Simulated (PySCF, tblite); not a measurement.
# C₂H₆BF: bond homolysis, EPR parameters, part 4 of 4

tblite 0.8.0 and PySCF 2.14.0. Atoms count from 0. Earlier steps stand in the parts before.

## 30. Single point (C₂H₆B radical): BLYP-D3(BJ)/def2-TZVP

Geometry: PBE0-D3(BJ)/def2-SVP.

The job: settings as JSON, then the geometry in Å.

```
{"job": {"kind": "sp", "xc": "BLYP", "basis": "def2-TZVP", "d3": "d3bj", "grid": 2}, "charge": 0, "multiplicity": 2}
C     -1.370635     0.336392     0.041375
B     -0.032182    -0.419481     0.241101
C      1.377628    -0.092005    -0.313302
H     -1.848491    -0.169127    -0.822440
H     -1.254742     1.399646    -0.238686
H     -2.081883     0.247461     0.875911
H      1.840997     0.540868     0.470988
H      2.042846    -0.959070    -0.438526
H      1.370914     0.510497    -1.240182
```

Output:

```text
coarse grid: 6984 points
cycle   1  E = -104.4936974381  dE = -1.692e-03  |g| = 4.326e-01  |ddm| = 1.548e+00
cycle   2  E = -104.3598830095  dE =  1.338e-01  |g| = 6.427e-01  |ddm| = 1.329e+00
cycle   3  E = -104.5904179592  dE = -2.305e-01  |g| = 2.209e-02  |ddm| = 1.036e+00
cycle   4  E = -104.5906594321  dE = -2.415e-04  |g| = 1.189e-02  |ddm| = 4.784e-02
cycle   5  E = -104.5907499046  dE = -9.047e-05  |g| = 1.708e-03  |ddm| = 1.906e-02
cycle   6  E = -104.5907512670  dE = -1.362e-06  |g| = 9.145e-04  |ddm| = 5.174e-03
final grid: 65856 points
cycle   7  E = -104.5823710241  dE = -3.283e-05  |g| = 6.626e-03  |ddm| = 3.230e-02
cycle   8  E = -104.5823419707  dE =  2.905e-05  |g| = 1.005e-02  |ddm| = 1.069e-02
cycle   9  E = -104.5823921717  dE = -5.020e-05  |g| = 2.366e-04  |ddm| = 6.547e-03
cycle  10  E = -104.5823921913  dE = -1.962e-08  |g| = 1.581e-04  |ddm| = 9.020e-04
cycle  11  E = -104.5823922084  dE = -1.708e-08  |g| = 1.077e-05  |ddm| = 4.339e-04
cycle  12  E = -104.5823922085  dE = -6.770e-11  |g| = 5.189e-06  |ddm| = 1.834e-05
converged SCF energy = -104.5823922085
```

Wall time 9.9 s (1 thread of Arm Neoverse N1, shared host).

## 31. Single point (F radical): BLYP-D3(BJ)/def2-TZVP

Geometry: atom.

The job: settings as JSON, then the geometry in Å.

```
{"job": {"kind": "sp", "xc": "BLYP", "basis": "def2-TZVP", "d3": "d3bj", "grid": 2}, "charge": 0, "multiplicity": 2}
F      0.000000     0.000000     0.000000
```

Output:

```text
coarse grid: 1088 points
cycle   1  E = -99.7549698344  dE = -2.566e-02  |g| = 1.188e-01  |ddm| = 4.784e-01
cycle   2  E = -99.7583935590  dE = -3.424e-03  |g| = 2.130e-02  |ddm| = 5.645e-02
cycle   3  E = -99.7583720448  dE =  2.151e-05  |g| = 2.356e-02  |ddm| = 1.841e-02
cycle   4  E = -99.7585225211  dE = -1.505e-04  |g| = 1.623e-03  |ddm| = 1.046e-02
cycle   5  E = -99.7585236022  dE = -1.081e-06  |g| = 4.452e-04  |ddm| = 1.732e-03
final grid: 11608 points
cycle   6  E = -99.7608654766  dE = -1.934e-06  |g| = 3.472e-04  |ddm| = 1.927e-03
cycle   7  E = -99.7608654761  dE =  4.528e-10  |g| = 2.625e-04  |ddm| = 2.187e-04
cycle   8  E = -99.7608654922  dE = -1.610e-08  |g| = 8.919e-05  |ddm| = 1.446e-04
cycle   9  E = -99.7608654944  dE = -2.218e-09  |g| = 4.425e-06  |ddm| = 3.935e-05
converged SCF energy = -99.7608654944
```

Wall time 0.3 s (1 thread of Arm Neoverse N1, shared host).

## 32. Bond homolysis: BLYP-D3(BJ)/def2-TZVP

This step combines the energies above: geometries from PBE0-D3(BJ)/def2-SVP, zero-point and thermal terms from PBE0-D3(BJ)/def2-SVP.

The job: settings as JSON, then the geometry in Å.

```
{"job": {"kind": "bd", "cap": 8, "geom": {"xc": "PBE0", "basis": "def2-SVP", "d3": "d3bj", "grid": 1}, "hess": 1, "level": {"xc": "BLYP", "basis": "def2-TZVP", "d3": "d3bj", "grid": 2}}, "charge": 0, "multiplicity": 1}
C     -1.369985     0.297875     0.050467
B     -0.001443    -0.388135     0.382154
C      1.369112    -0.048849    -0.297055
F      0.003200    -1.339364     1.321220
H     -1.783008    -0.203540    -0.844751
H     -1.259226     1.359318    -0.217744
H     -2.111416     0.191749     0.855642
H      1.880838     0.689088     0.348911
H      2.033783    -0.923841    -0.358725
H      1.267658     0.413876    -1.289049
```

Output (the driver's rows laid out field by field):

```text
homolysis bond by bond, BLYP-D3(BJ)/def2-TZVP // PBE0-D3(BJ)/def2-SVP

row 1
  atoms                   0 4
  elements                C H
  length                  1.1061
  fragments               formula C2H5BF, charge 0, multiplicity 2, smiles [CH2]B(C)F, kept yes, pieces 1, point_group C1, largest_spin C 0.88; formula H, charge 0, multiplicity 2, smiles [H], kept yes, pieces 1
  electronic              420.84
  zero_kelvin             388.09
  enthalpy                393.36
  free_energy             360.0

row 2
  atoms                   0 1
  elements                C B
  length                  1.5664
  fragments               formula CH3, charge 0, multiplicity 2, smiles [CH3], kept yes, pieces 1, point_group D3h, largest_spin C 1.079; formula CH3BF, charge 0, multiplicity 2, smiles C[B]F, kept yes, pieces 1, point_group C1, largest_spin B 0.853
  electronic              434.95
  zero_kelvin             410.53
  enthalpy                416.6
  free_energy             369.22

row 3
  atoms                   1 3
  elements                B F
  length                  1.3367
  fragments               formula C2H6B, charge 0, multiplicity 2, smiles C[B]C, kept yes, pieces 1, point_group C2, largest_spin B 0.898; formula F, charge 0, multiplicity 2, smiles [F], kept yes, pieces 1
  electronic              712.43
  zero_kelvin             697.29
  enthalpy                701.5
  free_energy             661.23
```

Wall time 46 s (1 thread of Arm Neoverse N1, shared host).

Dissociation energies (kJ/mol, gas phase, 298 K for the thermal columns):

```
 bond         fragments  electronic  enthalpy  free energy
C0–H4  [CH2]B(C)F + [H]       420.8     393.4        360.0
C0–B1     [CH3] + C[B]F       434.9     416.6        369.2
B1–F3       C[B]C + [F]       712.4     701.5        661.2
```

## 33. Summary of results

This closing draws on all 4 parts.

```
                                         quantity                  value
        strongest single infrared mode (GFN2-xTB)  1262 cm⁻¹, 356 km/mol
                     zero-point energy (GFN2-xTB)          49.2 kcal/mol
                                      point group                     C1
             rotational constants (main isotopes)   8.88, 7.36, 4.24 GHz
     bond enthalpy (ΔH), C0–H4 (M06-2X/def2-TZVP)           400.5 kJ/mol
     bond enthalpy (ΔH), C0–B1 (M06-2X/def2-TZVP)           437.5 kJ/mol
     bond enthalpy (ΔH), B1–F3 (M06-2X/def2-TZVP)           710.7 kJ/mol
bond enthalpy (ΔH), C0–H4 (BLYP-D3(BJ)/def2-TZVP)           393.4 kJ/mol
bond enthalpy (ΔH), C0–B1 (BLYP-D3(BJ)/def2-TZVP)           416.6 kJ/mol
```

All 24 modes are real, so the xTB geometry is a minimum. The strongest single mode, at 1262 cm⁻¹, moves mainly B1. GFN2-xTB is a fitted tight-binding method: band positions and strengths are rough. Its intensities can rank the bands wrongly. Over 7 steps the energy fell by 0.037 eV; of the close pairs, C2–H7 changed most, 1.090 to 1.106 Å (PBE0/def2-SVP). At M06-2X/def2-TZVP the bond enthalpy (ΔH) runs from 400.5 kJ/mol (C0–H4) to 710.7 kJ/mol (B1–F3). At BLYP-D3(BJ)/def2-TZVP the bond enthalpy (ΔH) runs from 393.4 kJ/mol (C0–H4) to 701.5 kJ/mol (B1–F3).
